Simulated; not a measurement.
# Sc3Be: one candidate structure

Aim: relax Sc3Be from this start, Cu3Pd type (P4/mmm, No. 123), and see where it ends.

Computed with an electronic-structure code (DFT PBE, scalar-relativistic, plane waves, PAW, unless a step's input says otherwise).

## Step 1: Starting point

The structure is tetragonal, space group P4/mmm (No. 123). The conventional cell has a = 3.985 Å, b = 3.985 Å, c = 3.944 Å, α = 90.00°, β = 90.00°, γ = 90.00°. Around Sc (site symmetry mmm) lie 8 Sc at 2.80 to 2.82 Å and 4 Be at 2.80 Å. Sc (site symmetry 4/mmm) has 8 Sc at 2.80 Å and 4 Be at 2.82 Å as nearest neighbours. Around Be (site symmetry 4/mmm) lie 12 Sc at 2.80 to 2.82 Å.

Coordinates:

```
Sc Be
1.0
     3.98482    0.00000    0.00000
     0.00000    3.98482    0.00000
     0.00000    0.00000    3.94386
Sc Be
3 1
Direct
  0.00000 0.50000 0.50000
  0.50000 0.00000 0.50000
  0.50000 0.50000 0.00000
  0.00000 0.00000 0.00000
```

This is candidate A: Cu3Pd type (P4/mmm, No. 123).

## Step 2: Quick check of gap, pressure and forces (candidate A)

The input, input.yaml:

```yaml
crystal:
  lattice:
    - [3.9848154463, 0.0, 0.0]
    - [0.0, 3.9848154463, 0.0]
    - [0.0, 0.0, 3.9438571052]
  atoms:
    - { symbol: Sc, position: [0.0, 0.5, 0.5] }
    - { symbol: Sc, position: [0.5, 0.0, 0.5] }
    - { symbol: Sc, position: [0.5, 0.5, 0.0] }
    - { symbol: Be, position: [0.0, 0.0, 0.0] }
basis:
  ecutwfc: 420
kpoints:
  mp_grid: { grid: [4, 4, 4] }
hamiltonian:
  xc: pbe
scf:
  occupations: { method: gaussian, width: 0.1 }
  lower_state_search: "off"
output:
  forces: true
  stress: true
  eigenvalues: true
```

Started as:

```console
> dft run input.yaml --threads 1 --pin off --max-ram 2560MiB --backend cpu --events-out ev --progress --plain --runs-dir out
```

The program printed, cut to the lines that bear on the results:

```text
[...]
SCF converged after 7 iterations
Free energy (F): -6498.643792 eV
[...]
E sigma→0 (E₀):  -6498.633841 eV
Entropy (-TS):   -0.019901 eV (-4.975 meV/atom)
Fermi energy:    12.326284 eV
[...]
--- Forces (eV/Å), atoms counted from 1 ---
  atom   1  Sc     0.00000000     0.00000000     0.00000000
  atom   2  Sc     0.00000000     0.00000000     0.00000000
  atom   3  Sc     0.00000000     0.00000000     0.00000000
  atom   4  Be     0.00000000     0.00000000     0.00000000
[...]
--- Stress (GPa, compression-positive) ---
       21.203025       0.000000       0.000000
        0.000000      21.203025       0.000000
        0.000000       0.000000      22.184349
  P = ⅓ Tr σ = 21.5301 GPa (215.301 kbar)
--- Band table (eV; the first three rows and the last of 18) ---
  k-point 0: bands = ["-36.5223", "-36.1766", "-36.1662", "-15.6213", "-15.6213", "-15.6123", "-14.8519", "-14.8460", "-14.8460", "-14.5881", "-14.5881", "-14.5805", "6.1018", "8.9695", "11.4260", "11.4723", "11.6637", "11.6851", "11.6851", "14.3232", "14.3232", "14.4720"]
[...]
```

Run time: 1 s. Hardware: 1 thread of Intel Xeon 6975P-C (Granite Rapids), shared host; peak memory 0.35 GiB.

From the probe: pressure 21.5 GPa, largest force 0.00 eV/Å, gap on this mesh none (metal). With stress or forces this large, a rough relaxation on a coarse mesh goes ahead of the careful one.

## Step 3: Rough relaxation on the coarse mesh (candidate A)

input.yaml, as its differences from that of step 2:

```diff
@@ -23 +23,6 @@
   eigenvalues: true
+relax:
+  adjacent_minimum: "off"
+  f_tol: 0.04
+  max_steps: 70
+  cell: { stress_tol: 0.4 }
```

Started as:

```console
> dft run input.yaml --threads 1 --pin off --max-ram 2560MiB --backend cpu --events-out ev --progress --plain --runs-dir out
```

The program printed:

```text
Warning: RAYON_NUM_THREADS=1 ignored (pool sized by the plan → 1); use --threads N
Engine: dft, x86_64-unknown-linux-gnu
Pseudopotentials: kind: paw
Pseudopotential: Sc, paw, valence charge 11, recommended cutoff 420 eV (normal), Sc.paw
Pseudopotential: Be, paw, valence charge 2, recommended cutoff 420 eV (normal), Be.paw
Functional definition: PBE
  parameter kappa = 0.804
  parameter beta = 0.06672455060314922
  exchange = pbe_x(kappa = kappa, mu = beta*pi^2/3)
  correlation = pbe_c(beta = beta)
Crystal: 4 atoms, lattice volume = 62.624 Å³
Basis set: ecut = 420 eV, 1229 PW (Γ), exchange–correlation on 54×54×54 points (8 copies of the dense FFT grid, shifted against one another)
Bands: 22, of which v1, the nominal top of the filled ones, is band 18 counted from 1 (17 counted from 0)
Symmetry: 16 space group operations
Space group: P4/mmm (ITA 123), of the structure as read, at distance tolerance 4.0e-5 Å
k-points: 18 of 64
Non-local potential: Sc, projectors of the file, l = 0: 3, l = 1: 2, l = 2: 3, l = 3: 1
Non-local potential: Be, projectors of the file, l = 0: 2, l = 1: 2, l = 2: 1
PAW form: soft (Blöchl's): semilocal exchange-correlation on the pseudo side does not see the compensation charge
PAW one-centre angular grid: Sc, 590 points (default); XC on 64 Gauss nodes
PAW one-centre angular grid: Be, 110 points (default); XC on 64 Gauss nodes
Initial density: superposition of atomic densities (neutral atoms: chi_scale 0, normalization atom), corrected by the library's trained network
Initial wavefunctions: pseudopotential atomic-orbital guess
Functional: x = pbe(κ = 0.804, μ = 0.2195149727645171), c = pbe(β = 0.06672455060314922)
SCF iter   1: F=—  HF=-6498.665121 eV  |F-HF|=—  |Δ(HF+E_count)|=         —  Δρ=7.65e-3  dr2=8.60e-2  ethr=1.77e-3  ⟨swp⟩=4.2  Hψ=1673  notcnv=0
preconditioner: auto → Resta (q_TF=auto, 2.476 Å⁻¹)  ε∞=29.4  [insulator: Δε(μ)=0.107 eV  Ē_g=2.921 eV  σ=0.100 eV  W_gap=0.55  n_scr=18 (ndim 8)  ℏωp=15.6 eV  f_vac=0.000  D(μ)=3.09/eV (n_scr^D=26)  ε∞_Penn≈29.4]
SCF iter   2: F=—  HF=-6498.647799 eV  |F-HF|=—  |Δ(HF+E_count)|=   1.73e-2  Δρ=3.54e-3  dr2=1.85e-2  ethr=2.46e-4  ⟨swp⟩=1.5  Hψ=551  notcnv=0
preconditioner: auto → Kerker (q_TF=auto, 2.476 Å⁻¹)  [metal: Δε(μ)=0.055 eV  Ē_g=2.889 eV  σ=0.100 eV  W_gap=0.30  n_scr=18 (ndim 8)  ℏωp=15.6 eV  f_vac=0.000  D(μ)=3.61/eV (n_scr^D=32)]
SCF iter   3: F=—  HF=-6498.643836 eV  |F-HF|=—  |Δ(HF+E_count)|=   3.96e-3  Δρ=8.27e-4  dr2=6.20e-4  ethr=5.28e-5  ⟨swp⟩=2.0  Hψ=474  notcnv=0
SCF iter   4: F=—  HF=-6498.643673 eV  |F-HF|=—  |Δ(HF+E_count)|=   1.62e-4  Δρ=2.17e-4  dr2=4.95e-5  ethr=1.77e-6  ⟨swp⟩=2.1  Hψ=454  notcnv=0
SCF iter   5: F=—  HF=-6498.643792 eV  |F-HF|=—  |Δ(HF+E_count)|=   1.18e-4  Δρ=4.06e-5  dr2=1.04e-6  ethr=1.42e-7  ⟨swp⟩=2.2  Hψ=506  notcnv=0
SCF iter   6: F=—  HF=-6498.643792 eV  |F-HF|=—  |Δ(HF+E_count)|=   1.76e-7  Δρ=1.50e-5  dr2=2.17e-7  ethr=2.86e-10  ⟨swp⟩=5.3  Hψ=1507  notcnv=0
SCF iter   7: F=-6498.643792 eV  HF=-6498.643792 eV  |F-HF|=3.21e-8  |Δ(HF+E_count)|=   2.92e-8  Δρ=6.68e-6  dr2=4.09e-8  ethr=2.86e-10  ⟨swp⟩=4.7  Hψ=1384  notcnv=0
SCF 1 converged in 7 iterations: F = -6498.643792 eV  dr2 = 4.09e-8
relax step   1: F+E_penalty+E_count = -6498.64379151 eV  Δ(F+E_penalty+E_count) = +0.000e0 eV  max|allowed force component| = 1.696e-29 eV/Å  Δτ_max = 0.0000 Å  P = +21.530 GPa  Ω = 62.624 Å³  (7 SCF iters, dr2 threshold 1.00e-7 eV, accepted)
Crystal: 4 atoms, lattice volume = 71.919 Å³
Basis set: ecut = 420 eV, 1365 PW (Γ), exchange–correlation on 54×54×54 points (8 copies of the dense FFT grid, shifted against one another)
Initial density: handed on by an earlier stage of this run
Initial wavefunctions: those handed on with the density
iter 1 solved again at ethr=9.00e-5 eV; its pass at ethr=3.10e-3 eV (dr2=3.15e-2 eV) is discarded
SCF iter   1: F=—  HF=-6499.467948 eV  |F-HF|=—  |Δ(HF+E_count)|=         —  Δρ=4.41e-3  dr2=3.12e-2  ethr=9.00e-5  ⟨swp⟩=1.0  Hψ=2255  notcnv=0
preconditioner: auto → Kerker (q_TF=auto, 2.420 Å⁻¹)  [metal: Δε(μ)=0.039 eV  Ē_g=2.618 eV  σ=0.100 eV  W_gap=0.21  n_scr=18 (ndim 8)  ℏωp=14.5 eV  f_vac=0.000  D(μ)=4.86/eV (n_scr^D=56)]
SCF iter   2: F=—  HF=-6499.463951 eV  |F-HF|=—  |Δ(HF+E_count)|=   4.00e-3  Δρ=2.42e-3  dr2=8.48e-3  ethr=8.91e-5  ⟨swp⟩=1.8  Hψ=445  notcnv=0
SCF iter   3: F=—  HF=-6499.462919 eV  |F-HF|=—  |Δ(HF+E_count)|=   1.03e-3  Δρ=4.34e-4  dr2=1.72e-4  ethr=2.42e-5  ⟨swp⟩=2.0  Hψ=485  notcnv=0
SCF iter   4: F=—  HF=-6499.462896 eV  |F-HF|=—  |Δ(HF+E_count)|=   2.40e-5  Δρ=9.93e-5  dr2=7.21e-6  ethr=4.91e-7  ⟨swp⟩=2.1  Hψ=482  notcnv=0
iter 5 did not close the SCF: its close was put off for the readings that it lacked (scf_convergence_deferred on its scf_iter line)
SCF iter   5: F=-6499.462896 eV  HF=-6499.462896 eV  |F-HF|=4.98e-8  |Δ(HF+E_count)|=   3.53e-7  Δρ=1.37e-5  dr2=1.19e-7  ethr=2.06e-8  ⟨swp⟩=2.1  Hψ=490  notcnv=0
SCF iter   6: F=-6499.462896 eV  HF=-6499.462896 eV  |F-HF|=5.33e-9  |Δ(HF+E_count)|=   1.81e-8  Δρ=3.36e-6  dr2=1.17e-8  ethr=3.39e-10  ⟨swp⟩=1.3  Hψ=1218  notcnv=0
SCF 2 converged in 6 iterations: F = -6499.462896 eV  dr2 = 1.17e-8
relax step   2: F+E_penalty+E_count = -6499.46289583 eV  Δ(F+E_penalty+E_count) = -8.191e-1 eV  max|allowed force component| = 4.733e-30 eV/Å  Δτ_max = 0.0000 Å  P = +7.858 GPa  Ω = 71.919 Å³  energy of the carried Pulay correction = -2.019e-3 eV  (6 SCF iters, dr2 threshold 4.00e-7 eV, accepted)
Crystal: 4 atoms, lattice volume = 78.606 Å³
Basis set: ecut = 420 eV, 1551 PW (Γ), exchange–correlation on 54×54×54 points (8 copies of the dense FFT grid, shifted against one another)
iter 1 solved again at ethr=4.94e-5 eV; its pass at ethr=3.10e-3 eV (dr2=1.73e-2 eV) is discarded
SCF iter   1: F=—  HF=-6499.648998 eV  |F-HF|=—  |Δ(HF+E_count)|=         —  Δρ=2.97e-3  dr2=1.73e-2  ethr=4.94e-5  ⟨swp⟩=1.0  Hψ=2282  notcnv=0
preconditioner: auto → Kerker (q_TF=auto, 2.384 Å⁻¹)  [metal: Δε(μ)=0.079 eV  Ē_g=2.518 eV  σ=0.100 eV  W_gap=0.39  n_scr=18 (ndim 8)  ℏωp=13.9 eV  f_vac=0.000  D(μ)=3.79/eV (n_scr^D=32)]
SCF iter   2: F=—  HF=-6499.645960 eV  |F-HF|=—  |Δ(HF+E_count)|=   3.04e-3  Δρ=1.55e-3  dr2=4.20e-3  ethr=4.94e-5  ⟨swp⟩=1.9  Hψ=460  notcnv=0
SCF iter   3: F=—  HF=-6499.645298 eV  |F-HF|=—  |Δ(HF+E_count)|=   6.62e-4  Δρ=5.33e-4  dr2=4.00e-4  ethr=1.20e-5  ⟨swp⟩=2.0  Hψ=494  notcnv=0
SCF iter   4: F=—  HF=-6499.645244 eV  |F-HF|=—  |Δ(HF+E_count)|=   5.40e-5  Δρ=2.51e-4  dr2=8.30e-5  ethr=1.14e-6  ⟨swp⟩=2.0  Hψ=486  notcnv=0
SCF iter   5: F=—  HF=-6499.645110 eV  |F-HF|=—  |Δ(HF+E_count)|=   1.34e-4  Δρ=6.45e-5  dr2=2.90e-6  ethr=2.37e-7  ⟨swp⟩=2.0  Hψ=467  notcnv=0
SCF iter   6: F=-6499.645110 eV  HF=-6499.645110 eV  |F-HF|=3.08e-8  |Δ(HF+E_count)|=   2.11e-7  Δρ=9.04e-6  dr2=7.92e-8  ethr=1.14e-9  ⟨swp⟩=5.4  Hψ=1527  notcnv=0
SCF 3 converged in 6 iterations: F = -6499.645110 eV  dr2 = 7.92e-8
relax step   3: F+E_penalty+E_count = -6499.64510988 eV  Δ(F+E_penalty+E_count) = -1.822e-1 eV  max|allowed force component| = 4.709e-30 eV/Å  Δτ_max = 0.0000 Å  P = +1.264 GPa  Ω = 78.606 Å³  energy of the carried Pulay correction = -3.221e-3 eV  (6 SCF iters, dr2 threshold 4.00e-7 eV, accepted)
Crystal: 4 atoms, lattice volume = 80.032 Å³
iter 1 solved again at ethr=1.84e-6 eV; its pass at ethr=3.10e-3 eV (dr2=6.44e-4 eV) is discarded
SCF iter   1: F=—  HF=-6499.651355 eV  |F-HF|=—  |Δ(HF+E_count)|=         —  Δρ=5.72e-4  dr2=6.38e-4  ethr=1.84e-6  ⟨swp⟩=2.0  Hψ=2310  notcnv=0
preconditioner: auto → Kerker (q_TF=auto, 2.377 Å⁻¹)  [metal: Δε(μ)=0.084 eV  Ē_g=2.513 eV  σ=0.100 eV  W_gap=0.42  n_scr=18 (ndim 8)  ℏωp=13.8 eV  f_vac=0.000  D(μ)=3.80/eV (n_scr^D=32)]
SCF iter   2: F=—  HF=-6499.651238 eV  |F-HF|=—  |Δ(HF+E_count)|=   1.17e-4  Δρ=2.91e-4  dr2=1.41e-4  ethr=1.82e-6  ⟨swp⟩=2.0  Hψ=473  notcnv=0
SCF iter   3: F=—  HF=-6499.651067 eV  |F-HF|=—  |Δ(HF+E_count)|=   1.70e-4  Δρ=1.32e-4  dr2=2.56e-5  ethr=4.02e-7  ⟨swp⟩=2.0  Hψ=495  notcnv=0
SCF iter   4: F=—  HF=-6499.651064 eV  |F-HF|=—  |Δ(HF+E_count)|=   3.65e-6  Δρ=4.72e-5  dr2=2.77e-6  ethr=7.32e-8  ⟨swp⟩=2.1  Hψ=496  notcnv=0
SCF iter   5: F=-6499.651063 eV  HF=-6499.651063 eV  |F-HF|=4.16e-8  |Δ(HF+E_count)|=   5.13e-7  Δρ=1.30e-5  dr2=1.65e-7  ethr=1.14e-9  ⟨swp⟩=2.8  Hψ=1316  notcnv=0
SCF 4 converged in 5 iterations: F = -6499.651063 eV  dr2 = 1.65e-7
relax step   4: F+E_penalty+E_count = -6499.65106301 eV  Δ(F+E_penalty+E_count) = -5.953e-3 eV  max|allowed force component| = 5.049e-29 eV/Å  Δτ_max = 0.0000 Å  P = +0.118 GPa  Ω = 80.032 Å³  energy of the carried Pulay correction = -3.455e-3 eV  (5 SCF iters, dr2 threshold 4.00e-7 eV, accepted)
Basis set: ecut = 420 eV, 1551 PW (Γ), exchange–correlation on 60×60×60 points (8 copies of the dense FFT grid, shifted against one another)
Initial wavefunctions: pseudopotential atomic-orbital guess (no wavefunctions were taken with the density)
iter 1 solved again at ethr=8.80e-8 eV; its pass at ethr=3.10e-3 eV (dr2=3.08e-5 eV) is discarded
SCF iter   1: F=—  HF=-6499.654386 eV  |F-HF|=—  |Δ(HF+E_count)|=         —  Δρ=2.36e-4  dr2=5.53e-6  ethr=8.80e-8  ⟨swp⟩=3.0  Hψ=2585  notcnv=0
preconditioner: auto → Kerker (q_TF=auto, 2.377 Å⁻¹)  [metal: Δε(μ)=0.085 eV  Ē_g=2.518 eV  σ=0.100 eV  W_gap=0.42  n_scr=18 (ndim 8)  ℏωp=13.8 eV  f_vac=0.000  D(μ)=3.81/eV (n_scr^D=32)]
SCF iter   2: F=—  HF=-6499.654198 eV  |F-HF|=—  |Δ(HF+E_count)|=   1.88e-4  Δρ=1.25e-4  dr2=1.50e-6  ethr=1.58e-8  ⟨swp⟩=2.3  Hψ=495  notcnv=0
SCF iter   3: F=—  HF=-6499.654202 eV  |F-HF|=—  |Δ(HF+E_count)|=   4.24e-6  Δρ=1.10e-5  dr2=2.41e-8  ethr=4.28e-9  ⟨swp⟩=2.3  Hψ=501  notcnv=0
SCF iter   4: F=—  HF=-6499.654202 eV  |F-HF|=—  |Δ(HF+E_count)|=   1.37e-8  Δρ=1.79e-6  dr2=3.08e-9  ethr=7.31e-12  ⟨swp⟩=4.1  Hψ=1219  notcnv=0
SCF iter   5: F=-6499.654202 eV  HF=-6499.654202 eV  |F-HF|=6.18e-10  |Δ(HF+E_count)|=  1.09e-10  Δρ=7.85e-7  dr2=7.34e-10  ethr=7.31e-12  ⟨swp⟩=3.9  Hψ=1139  notcnv=0
SCF 5 converged in 5 iterations: F = -6499.654202 eV  dr2 = 7.34e-10
relax step   5: F+E_penalty+E_count = -6499.65420215 eV  Δ(F+E_penalty+E_count) = -3.139e-3 eV  max|allowed force component| = 5.049e-29 eV/Å  Δτ_max = 0.0000 Å  P = +0.143 GPa  Ω = 80.032 Å³  stress off target by 1.84e-1 GPa  SCF on the basis re-selected at this cell (its energy is not comparable with the rows above)  (5 SCF iters)
basis re-selected at this cell: Δ(F+E_penalty+E_count) = -3.139e-3 eV, ΔP = +0.026 GPa vs the last step (what re-selecting the basis moved, of the pressure what is left beyond the Pulay correction that the steps carried, after the strain that the cell walked since its last selection, with what the two solves' SCF thresholds leave and, on support functions, any second-order correction that the steps lacked; it is no measure of the basis error at this ecutwfc). The dense FFT grid was sized anew with the basis: this SCF ran on 30×30×30 points, the steps before it on 27×27×27, so part of this shift can come from that change (see relax.cell in the input reference). This SCF's stress stands 1.84e-1 GPa from its target on what of the cell is left free (relax.cell.stress_tol is 4.00e-1 GPa) and its largest allowed force component is 5.05e-29 eV/Å (relax.f_tol is 4.00e-2 eV/Å): within both
SCF converged after 5 iterations
Free energy (F): -6499.654202 eV
Harris-Foulkes:  -6499.654202 eV  (|F-HF|=6.18e-10)
Internal energy: -6499.635156 eV  (E = F + TS)
E sigma→0 (E₀):  -6499.644679 eV
Entropy (-TS):   -0.019046 eV (-4.762 meV/atom)
Fermi energy:    9.251624 eV
--- Per-component energies (eV) ---
  E_band       = -492.222321
  E_kinetic    = 801.490967
  E_local      = -2655.608242  (includes V_loc(G=0)·N_el)
  E_nonlocal   = 255.601370
  E_hartree    = 931.944025
  E_xc         = -331.663417
  E_vxc        = -406.876749  (∫ρ·V_xc dr)
  E_paw        = -2926.687901  (= ΣΔE_a)
  E_vpaw       = -350.717231  (= ΣTr[D̂ρ^β])
  E_aug_tail   = 0.000030  (compensation charges beyond the density's cutoff)
  E_ewald      = -2574.711989
  E_smearing   = -0.019046  (= −TS)
  E_closure    = -0.000000  (closes the sum)
  Σ components = -6499.654202   (vs F -6499.654202, Δ=0.00e0)
--- Forces (eV/Å), atoms counted from 1 ---
  atom   1  Sc     0.00000000     0.00000000     0.00000000
  atom   2  Sc    -0.00000000     0.00000000     0.00000000
  atom   3  Sc    -0.00000000    -0.00000000     0.00000000
  atom   4  Be     0.00000000     0.00000000     0.00000000
  max |Σ_I F_I| component: 1.01e-28 eV/Å
--- Stress (GPa, compression-positive) ---
        0.123335       0.000000       0.000000
        0.000000       0.123335       0.000000
        0.000000       0.000000       0.183534
  P = ⅓ Tr σ = 0.1434 GPa (1.434 kbar)
--- Band table (eV; the first three rows and the last of 18) ---
  k-point 0: bands = ["-40.0837", "-39.9479", "-39.9472", "-18.9345", "-18.9345", "-18.9340", "-18.5702", "-18.5697", "-18.5697", "-18.4362", "-18.4362", "-18.4357", "3.4609", "6.7414", "8.6740", "8.6780", "8.9502", "8.9514", "8.9514", "10.6748", "10.6748", "10.6869"]
  k-point 1: bands = ["-40.0663", "-39.9645", "-39.9477", "-18.8958", "-18.8958", "-18.8699", "-18.5858", "-18.5858", "-18.5757", "-18.5162", "-18.4607", "-18.4607", "4.0126", "6.8805", "7.9069", "8.9538", "8.9538", "9.1332", "9.1802", "10.3531", "10.3531", "10.8162"]
  k-point 2: bands = ["-40.0383", "-39.9925", "-39.9475", "-18.8454", "-18.8454", "-18.7259", "-18.6764", "-18.6172", "-18.6172", "-18.5812", "-18.4813", "-18.4813", "5.3234", "5.6500", "7.9536", "8.9003", "8.9003", "9.3667", "9.9456", "10.3705", "10.3705", "11.1151"]
  k-point 17: bands = ["-39.9920", "-39.9920", "-39.9914", "-19.1637", "-18.8429", "-18.8429", "-18.8418", "-18.4977", "-18.4959", "-18.4058", "-18.4051", "-18.4051", "6.0997", "7.9877", "7.9877", "7.9896", "8.9641", "8.9651", "8.9651", "9.9111", "10.8221", "10.8293"]
--- Relaxed structure (4 steps of the walk, 4 accepted, 1 SCFs on fresh bases) ---
  F+E_penalty+E_count = -6499.65420215 eV   max|allowed force component| = 5.049e-29 eV/Å   (the final SCF, on the basis selected at the relaxed cell)
  cell:  # Å, volume = 80.0322 Å³
    - [4.310821206464088, -1.159544489607017e-33, 0.0]
    - [-1.159544489607017e-33, 4.310821206464088, 0.0]
    - [0.0, 0.0, 4.306701295884335]
  atoms:
    - { symbol: Sc, position: [9.628585345518393e-36, 0.49999999999999994, 0.49999999999999994] }
    - { symbol: Sc, position: [0.49999999999999994, 1.840758963113836e-36, 0.49999999999999994] }
    - { symbol: Sc, position: [0.49999999999999994, 0.49999999999999994, 0.0] }
    - { symbol: Be, position: [1.0383768509872762e-35, -4.247905299493403e-37, 0.0] }
```

Run time: 5.8 s. Hardware: 1 thread of Intel Xeon 6975P-C (Granite Rapids), shared host; peak memory 0.38 GiB.

Relaxation path:

```csv
step,E - E(step 1) (eV/cell),largest force component (eV/Å),pressure (GPa),volume (Å³)
1,0.0000,0.0000,21.53,62.62
2,-0.8191,0.0000,7.86,71.92
3,-1.0013,0.0000,1.26,78.61
4,-1.0073,0.0000,0.12,80.03
5,-1.0104,0.0000,0.14,80.03
```

Step 1 is the start. Step 5 repeats the geometry before it on a plane-wave basis chosen anew for that cell, so its energy need not be comparable with the rows above.

|  | before | after | change |
| --- | --- | --- | --- |
| a (Å) | 3.985 | 4.311 | +8.2 % |
| b (Å) | 3.985 | 4.311 | +8.2 % |
| c (Å) | 3.944 | 4.307 | +9.2 % |
| volume (Å³/atom) | 15.66 | 20.01 | +27.8 % |
| shortest distance (Å) | 2.803 | 3.047 | +8.7 % |
| space group (0.01 Å) | P4/mmm | Pm-3m | changed |

The run keeps the 16 symmetry operations of the start, so it could not have lowered the symmetry.

## Step 4: Full relaxation (candidate A)

The input, input.yaml:

```yaml
crystal:
  lattice:
    - [4.3094479029, 0.0, 0.0]
    - [0.0, 4.3094479029, 0.0]
    - [0.0, 0.0, 4.3094479029]
  atoms:
    - { symbol: Sc, position: [0.0, 0.5, 0.5] }
    - { symbol: Sc, position: [0.5, 0.0, 0.5] }
    - { symbol: Sc, position: [0.5, 0.5, 0.0] }
    - { symbol: Be, position: [0.0, 0.0, 0.0] }
basis:
  ecutwfc: 420
kpoints:
  mp_grid: { grid: [12, 12, 12] }
hamiltonian:
  xc: pbe
scf:
  occupations: { method: gaussian, width: 0.1 }
output:
  forces: true
  stress: true
  eigenvalues: true
relax:
  adjacent_minimum: "off"
  f_tol: 0.01
  max_steps: 80
  cell: { stress_tol: 0.05 }
```

Started as:

```console
> dft run input.yaml --threads 1 --pin off --max-ram 2560MiB --backend cpu --events-out ev --progress --plain --runs-dir out
```

The program printed, cut to the lines that bear on the results:

```text
Warning: RAYON_NUM_THREADS=1 ignored (pool sized by the plan → 1); use --threads N
[...]
[... 4 set-up lines as earlier in the session ...]
[...]
Crystal: 4 atoms, lattice volume = 80.032 Å³
Basis set: ecut = 420 eV, 1551 PW (Γ), exchange–correlation on 60×60×60 points (8 copies of the dense FFT grid, shifted against one another)
Bands: 22, of which v1, the nominal top of the filled ones, is band 18 counted from 1 (17 counted from 0)
Symmetry: 48 space group operations
Space group: Pm-3m (ITA 221), of the structure as read, at distance tolerance 4.3e-5 Å
k-points: 84 of 1728
[...]
SCF iter   1: F=—  HF=-6499.679071 eV  |F-HF|=—  |Δ(HF+E_count)|=         —  Δρ=6.79e-3  dr2=1.16e-1  ethr=1.77e-3  ⟨swp⟩=4.0  Hψ=7677  notcnv=0
[...]
        0.000000      -0.000332       0.000000
       -0.000000       0.000000      -0.000332
  P = ⅓ Tr σ = -0.0003 GPa (-0.003 kbar)
--- Band table (eV; the first three rows and the last of 84) ---
[... band rows left out ...]
[...]
--- Relaxed structure (3 steps of the walk, 3 accepted, 1 SCFs on fresh bases) ---
  F+E_penalty+E_count = -6499.64667638 eV   max|allowed force component| = 7.783e-29 eV/Å   (the final SCF, on the basis selected at the relaxed cell)
  cell:  # Å, volume = 80.2220 Å³
    - [4.3128518379490846, 2.5679065925163143e-34, -3.209883240645393e-35]
    - [2.5679065925163143e-34, 4.3128518379490846, 0.0]
    - [-3.209883240645393e-35, 0.0, 4.3128518379490846]
  atoms:
    - { symbol: Sc, position: [2.818638311272259e-37, 0.49999999999999994, 0.49999999999999994] }
    - { symbol: Sc, position: [0.49999999999999994, 7.546676768111171e-38, 0.49999999999999994] }
    - { symbol: Sc, position: [0.49999999999999994, 0.49999999999999994, 2.540462856942632e-48] }
    - { symbol: Be, position: [-2.2003563606871965e-37, -3.364181209641309e-38, -1.4395498486623533e-47] }
```

Run time: 21 s. Hardware: 1 thread of Intel Xeon 6975P-C (Granite Rapids), shared host; peak memory 0.45 GiB.

The steps of the relaxation:

| step | E - E(step 1) (eV/cell) | largest force component (eV/Å) | pressure (GPa) | volume (Å³) |
| --- | --- | --- | --- | --- |
| 1 | 0.0000 | 0.0000 | 0.14 | 80.03 |
| 2 | 0.0000 | 0.0000 | -0.11 | 80.38 |
| 3 | -0.0001 | 0.0000 | 0.00 | 80.22 |
| 4 | -0.0001 | 0.0000 | 0.00 | 80.22 |

Step 1 is the start. Step 4 repeats the geometry before it on a plane-wave basis chosen anew for that cell, so its energy need not be comparable with the rows above.

|  | before | after | change |
| --- | --- | --- | --- |
| a (Å) | 4.309 | 4.313 | +0.1 % |
| b (Å) | 4.309 | 4.313 | +0.1 % |
| c (Å) | 4.309 | 4.313 | +0.1 % |
| volume (Å³/atom) | 20.01 | 20.06 | +0.2 % |
| shortest distance (Å) | 3.047 | 3.050 | +0.1 % |
| space group (0.01 Å) | Pm-3m | Pm-3m | same |

Forces and stress were held to the start's 48 operations: a distortion of lower symmetry was not tested.

[end of part 1 of 2]
